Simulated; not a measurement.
# Si2H7F (built from SMILES F.[SiH3][SiH3]): search for a transition state

Aim: find the saddle point of a four-centre ligand exchange that is to form Si1–F7, H2–H6 and break Si1–H2, H6–F7, prove it by its vibrations, and relax downhill on both sides to see what it joins.

Method: PBE0-D4, def2-SVP first, then def2-TZVP; program: unnamed code, Gaussian basis.

31 further runs of the same task are left out: 31 set aside as unsound or not needed.

### Step 1. The system as given

The guess: 10 atoms, charge 0, spin multiplicity 1.

Atoms are counted from 1 here; the program's logs count them from 0.

Bond lengths: Si1–H3 1.454 Å, Si1–H4 1.480 Å, Si1–Si5 2.301 Å, Si5–H8 1.465 Å, Si5–H9 1.466 Å, Si5–H10 1.463 Å. Angles: H3–Si1–H4 101.9°, H3–Si1–Si5 123.4°, H4–Si1–Si5 109.5°, Si1–Si5–H8 109.2°, Si1–Si5–H9 112.7°, Si1–Si5–H10 113.0°, H8–Si5–H9 107.4°, H8–Si5–H10 107.0°, H9–Si5–H10 107.3°.

As a file:

```xyz
10

Si   -0.8690   -0.0490   -0.2550
H    -0.7975   -1.9120   -0.4580
H    -1.5273    0.6189   -1.3668
H    -1.9891   -0.2342    0.6950
Si    0.9442    0.8288    0.8570
H    -0.1783   -1.6705   -1.1773
F     0.3527   -0.7159   -1.6957
H     0.4718    1.6505    1.9746
H     1.8207   -0.2063    1.4141
H     1.7719    1.6898    0.0120
```

Distances that are to change: Si1–F7 2.00 Å, H2–H6 0.98 Å, Si1–H2 1.88 Å, H6–F7 1.21 Å.

### Step 2. Constrained relaxation of the guess

Contents of hold/in.yaml:

```yaml
crystal:
  periodic: [false, false, false]
  atoms:
    - {symbol: Si, position_ang: [-0.869000, -0.049000, -0.255000]}
    - {symbol: H, position_ang: [-0.797500, -1.912000, -0.458000]}
    - {symbol: H, position_ang: [-1.527300, 0.618900, -1.366800]}
    - {symbol: H, position_ang: [-1.989100, -0.234200, 0.695000]}
    - {symbol: Si, position_ang: [0.944200, 0.828800, 0.857000]}
    - {symbol: H, position_ang: [-0.178300, -1.670500, -1.177300]}
    - {symbol: F, position_ang: [0.352700, -0.715900, -1.695700]}
    - {symbol: H, position_ang: [0.471800, 1.650500, 1.974600]}
    - {symbol: H, position_ang: [1.820700, -0.206300, 1.414100]}
    - {symbol: H, position_ang: [1.771900, 1.689800, 0.012000]}
basis:
  gaussian: {orbitals: def2-SVP}
hamiltonian: {xc: pbe0, dispersion: d4}
relax: {f_tol: 0.08, max_steps: 120, escape_saddle: false, constraints: [{distance: [0, 6]}, {distance: [1, 5]}, {distance: [0, 1]}, {distance: [5, 6]}]}
```

The command line of these runs was not kept.

The runs that follow: Force constants to start from; Saddle search in the small basis; Saddle search in triple zeta; Vibrations at the point found; Relaxing after a step of 0.30 Å one way along the mode; Relaxing after a step of 0.30 Å the other way along the mode.

What does the calculation give? Wanted: imaginary mode; barrier from the start side; barrier from the end side; energy of the step; pairs that change; zero-point energy at the saddle.

**Answer**, as computed:

| quantity | value |
| --- | --- |
| imaginary mode | 1105i cm⁻¹ |
| barrier from the start side | 134.7 kJ/mol |
| barrier from the end side | 221.8 kJ/mol |
| energy of the step | -87.1 kJ/mol |
| pairs that change | Si1–F7 formed, H2–H6 formed, Si1–H2 broken, H6–F7 broken |
| zero-point energy at the saddle | 1.584 eV |

**Reading.** One imaginary mode, 1105i cm⁻¹, makes this a first-order saddle. Going downhill both ways gives the intended start and end. At PBE0-D4/def2-TZVP the electronic barrier is 134.7 kJ/mol, about 54 kT at 298 K, and the step runs 87.1 kJ/mol downhill. With so stiff a mode tunnelling counts: Wigner's rough correction is a factor of 2.2 at 298 K.

Time and hardware: 136 of the runs behind this (inputs of 2 to 10 atoms) took 0.25 s to 4.7 min of wall time each (median 6 s), on 4 threads (processor not recorded). Of these: PBE0-D4/def2-TZVPP (7 runs, 2 to 10 atoms), 0.37 to 8.6 s each; PBE0-D4/def2-TZVP relaxation (4 runs, 2 to 8 atoms), 0.56 to 16 s each; PBE0-D4/def2-TZVP vibrational analysis (7 runs, 2 to 10 atoms), 0.71 s to 4.7 min each; PBE0-D4/def2-SVP (2 runs, 10 atoms), 24 s to 3.8 min each; PBE0-D4/def2-TZVP (2 runs, 10 atoms), 4 to 4.4 min each. This isn't a like-for-like benchmark. The program was a development build.
